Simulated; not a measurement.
# InP: the cost of one run

Program: an electronic-structure code. Level of theory: DFT PBE, scalar-relativistic, plane waves, PAW. These are calculated values, not measurements.

### 1 The starting structure

The structure is monoclinic, space group Cm (No. 8). The conventional cell has a = 15.468 Å, b = 4.168 Å, c = 29.238 Å, α = 90.00°, β = 90.00°, γ = 90.00°. In (site symmetry m) is surrounded by 3 P at 2.55 to 2.56 Å. P (site symmetry m) has 3 In at 2.55 Å as nearest neighbours. Around P (site symmetry m) lie 3 In at 2.55 to 2.56 Å. Around In (site symmetry m) lie 4 P at 2.55 to 2.56 Å. P (site symmetry m) has 4 In at 2.55 to 2.56 Å as nearest neighbours. Only part of the 16 independent sites is listed.

Coordinates:

```cif
data_structure
_symmetry_space_group_name_H-M 'P 1'
_symmetry_Int_Tables_number 1
_cell_length_a 4.1681
_cell_length_b 8.0099
_cell_length_c 29.2376
_cell_angle_alpha 90.000
_cell_angle_beta 90.000
_cell_angle_gamma 105.081
_cell_volume 942.51
loop_
_atom_site_label
_atom_site_type_symbol
_atom_site_fract_x
_atom_site_fract_y
_atom_site_fract_z
_atom_site_occupancy
In1 In 0.53623 0.07246 0.29072 1
P1 P 0.12157 0.24315 0.31343 1
P2 P 0.38973 0.77945 0.33162 1
In2 In 0.87699 0.75399 0.38171 1
In3 In 0.14515 0.29029 0.39991 1
P3 P 0.73049 0.46098 0.42262 1
P4 P 0.99864 0.99729 0.44081 1
In4 In 0.48591 0.97182 0.49090 1
In5 In 0.75406 0.50813 0.50910 1
P5 P 0.33941 0.67882 0.53180 1
P6 P 0.60756 0.21512 0.55000 1
In6 In 0.09483 0.18966 0.60009 1
In7 In 0.36298 0.72596 0.61829 1
P7 P 0.94833 0.89665 0.64099 1
P8 P 0.21648 0.43296 0.65919 1
In8 In 0.70375 0.40749 0.70928 1
```

Slab cut from the bulk at the bulk's listed lattice constants, lower half held.

### 2 Relaxing the atoms

File input.yaml:

```yaml
crystal:
  lattice:
    - [4.16811065, 0.0, 0.0]
    - [-2.08405533, 7.73403672, 0.0]
    - [0.0, 0.0, 29.2375846143]
  atoms:
    - { symbol: In, position: [0.53622905, 0.0724581, 0.2907216896] }
    - { symbol: P, position: [0.12157329, 0.24314657, 0.313426593] }
    - { symbol: P, position: [0.38972618, 0.77945238, 0.3316247002] }
    - { symbol: In, position: [0.87699356, 0.75398711, 0.381712267] }
    - { symbol: In, position: [0.14514645, 0.29029291, 0.3999103742] }
    - { symbol: P, position: [0.7304907, 0.46098139, 0.4226152672] }
    - { symbol: P, position: [0.99864359, 0.99728719, 0.4408133847] }
    - { symbol: In, position: [0.48591097, 0.97182193, 0.4909009412] }
    - { symbol: In, position: [0.75406386, 0.50812773, 0.5090990588] }
    - { symbol: P, position: [0.3394081, 0.6788162, 0.5318039518] }
    - { symbol: P, position: [0.60756099, 0.215122, 0.5500020693] }
    - { symbol: In, position: [0.09482837, 0.18965674, 0.6000896258] }
    - { symbol: In, position: [0.36298126, 0.72596254, 0.618287733] }
    - { symbol: P, position: [0.94832551, 0.89665101, 0.6409926363] }
    - { symbol: P, position: [0.2164784, 0.43295681, 0.6591907435] }
    - { symbol: In, position: [0.70374578, 0.40749155, 0.7092783104] }
basis:
  ecutwfc: 420.0
  fft_grid_basis: typed
kpoints:
  mp_grid: { grid: [7, 4, 1] }
hamiltonian:
  xc: pbe
  pseudopotentials: { kind: paw }
scf:
  occupations: { method: gaussian, width: 0.05 }
output:
  forces: true
  eigenvalues: true
efield:
  axis: 3
  dipole_correction: true
  ramp_width: 0.04
relax:
  adjacent_minimum: "off"
  f_tol: 0.04
  max_steps: 40
  constraints: [{ sites: [0, 1, 2, 3, 4, 5, 6] }]
```

Command:

```console
> dft run input.yaml --threads 2 --pin off --max-ram 4423MiB --backend cpu --events-out ev --progress --plain --runs-dir out
```

Q: Estimate wall time and peak memory on 2 threads of Intel Xeon Platinum 8259CL at 2.50GHz (Skylake/Cascade Lake), shared host.

About 15 min, with a peak of 1.9 GiB.
